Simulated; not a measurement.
# CH4BCl2N: inputs that go wrong

Aim: try 2 inputs for CH4BCl2N as typed, read how each ends, and find what has to change.

Program: an electronic-structure code, Gaussian basis. Level of theory: the settings change from run to run. These are calculated values, not measurements.

## 1. The relaxed structure

The geometry comes from an earlier relaxation with PBE0-D4 in a triple-zeta def2 set; it is a stationary point, not always the lowest conformer.

SMILES `CNB(Cl)Cl`, 9 atoms, charge 0, spin multiplicity 1.

Atoms are counted from 1 here; the program's logs count them from 0.

Bond lengths: C1–N2 1.445 Å, C1–H6 1.093 Å, C1–H7 1.088 Å, C1–H8 1.093 Å, N2–B3 1.383 Å, N2–H9 1.008 Å, B3–Cl4 1.762 Å, B3–Cl5 1.766 Å. Angles: N2–C1–H6 111.1°, N2–C1–H7 109.5°, N2–C1–H8 111.0°, H6–C1–H7 108.4°, H6–C1–H8 108.4°, H7–C1–H8 108.4°, C1–N2–B3 128.3°, C1–N2–H9 114.9°, B3–N2–H9 116.7°, N2–B3–Cl4 121.9°, N2–B3–Cl5 119.3°, Cl4–B3–Cl5 118.8°.

## 2. Try 1

in.yaml

```yaml
crystal:
  periodic: [true, true, true]
  atoms:
    - {symbol: C, position_ang: [-1.003497, -0.584702, 0.314239]}
    - {symbol: N, position_ang: [0.148161, 0.282485, 0.405806]}
    - {symbol: B, position_ang: [1.114134, 0.530105, -0.552779]}
    - {symbol: Cl, position_ang: [1.071475, -0.238111, -2.138370]}
    - {symbol: Cl, position_ang: [2.431651, 1.647592, -0.184547]}
    - {symbol: H, position_ang: [-1.932462, -0.018859, 0.425939]}
    - {symbol: H, position_ang: [-1.013924, -1.071906, -0.658917]}
    - {symbol: H, position_ang: [-0.974648, -1.358229, 1.086320]}
    - {symbol: H, position_ang: [0.247610, 0.765327, 1.285107]}
basis:
  gaussian: {orbitals: "6-31++G**", nuclear_model: gaussian}
total_charge: 1
magnetization: {spin_polarized: true, initial_magnetization: 1}
hamiltonian: {xc: {name: CAM-B3LYP}}
accuracy: high
output: {forces: true}
```

Launch:

```sh
$ dft run in.yaml --threads 4 --pin off --events-out ev --progress --plain --max-ram 10444MiB
```

The program printed:

```text
Error: YAML parse error: error: line 2 column 3: crystal: missing field `lattice` (a structure is typed as `lattice` and `atoms`, a molecule's as `atoms` in Å alone, or read from a run's directory, `checkpoint`)
 --> <input>:2:3
  |
1 | crystal:
2 |   periodic: [true, true, true]
  |   ^ crystal: missing field `lattice` (a structure is typed as `lattice` and `atoms`, a molecule's as `atoms` in Å alone, or read from a run's directory, `checkpoint`)
3 |   atoms:
4 |     - {symbol: C, position_ang: [-1.003497, -0.584702, 0.314239]}
  |
```

Wall time 0.05 s (4 threads of Arm Neoverse V2, shared host).

What is wrong: Refused before any calculation. The molecule is marked periodic without a cell. It also asks for charge 1 and multiplicity 2, another species or state than the molecule above. Cure: set periodic to false, or give a lattice, and set charge and spin to those of the species named.

## 3. Try 2

in.yaml

```yaml
crystal:
  periodic: [false, false, false]
  atoms:
    - {symbol: C, position_ang: [-0.925654, -0.570179, 0.186903]}
    - {symbol: N, position_ang: [0.046977, 0.345299, 0.305038]}
    - {symbol: B, position_ang: [1.067854, 0.428132, -0.389320]}
    - {symbol: Cl, position_ang: [1.158178, -0.071942, -1.995571]}
    - {symbol: Cl, position_ang: [2.668085, 1.827828, -0.398221]}
    - {symbol: H, position_ang: [-1.978929, 0.185033, 0.413814]}
    - {symbol: H, position_ang: [-1.177918, -1.267097, -0.733970]}
    - {symbol: H, position_ang: [-0.978160, -1.440119, 1.211834]}
    - {symbol: H, position_ang: [0.372460, 0.585558, 1.277621]}
basis:
  gaussian: {orbitals: aug-cc-pVTZ}
hamiltonian: {xc: {name: TPSS}}
```

Same command.

The program printed:

```text
Error: YAML parse error: error: line 15 column 19: hamiltonian.xc: no functional is named "TPSS"; the names, which are not case-sensitive, are SVWN5, SPW92, PBE, PBE0, PBEsol, revPBE, revPBE0, RPBE, rPW86-PBE, HSE06, wPBEh, LC-wPBE, HISS, HF, BLYP, B3LYP, B3LYP5, BHLYP, CAM-B3LYP, r2SCAN, r2SCANh, r2SCAN0, r2SCAN50, B97, wB97, wB97X, wB97X-V, B97M-V, wB97M-V, B2PLYP, B2GP-PLYP, PBE0-DH, PBE-QIDH
  --> <input>:15:19
   |
13 | basis:
14 |   gaussian: {orbitals: aug-cc-pVTZ}
15 | hamiltonian: {xc: {name: TPSS}}
   |                   ^ hamiltonian.xc: no functional is named "TPSS"; the names, which are not case-sensitive, are SVWN5, SPW92, PBE, PBE0, PBEsol, revPBE, revPBE0, RPBE, rPW86-PBE, HSE06, wPBEh, LC-wPBE, HISS, HF, BLYP, B3LYP, B3LYP5, BHLYP, CAM-B3LYP, r2SCAN, r2SCANh, r2SCAN0, r2SCAN50, B97, wB97, wB97X, wB97X-V, B97M-V, wB97M-V, B2PLYP, B2GP-PLYP, PBE0-DH, PBE-QIDH
```

Wall time 0.05 s (4 threads of Arm Neoverse V2, shared host).

**Diagnosis.** The program refused the input. The method's name isn't one that the program takes here. Its coordinates are also moved off the relaxed structure. Fix: name a functional that the program knows.

## 4. Summary

| try | level | ended | cause | time |
| --- | --- | --- | --- | --- |
| 1 | CAM-B3LYP/6-31++G** | refused | the molecule is marked periodic without a cell | 0.05 s |
| 2 | TPSS/aug-cc-pVTZ | refused | the method's name isn't one that the program takes here | 0.05 s |

In words: 2 refused. A refusal costs next to no computing time.
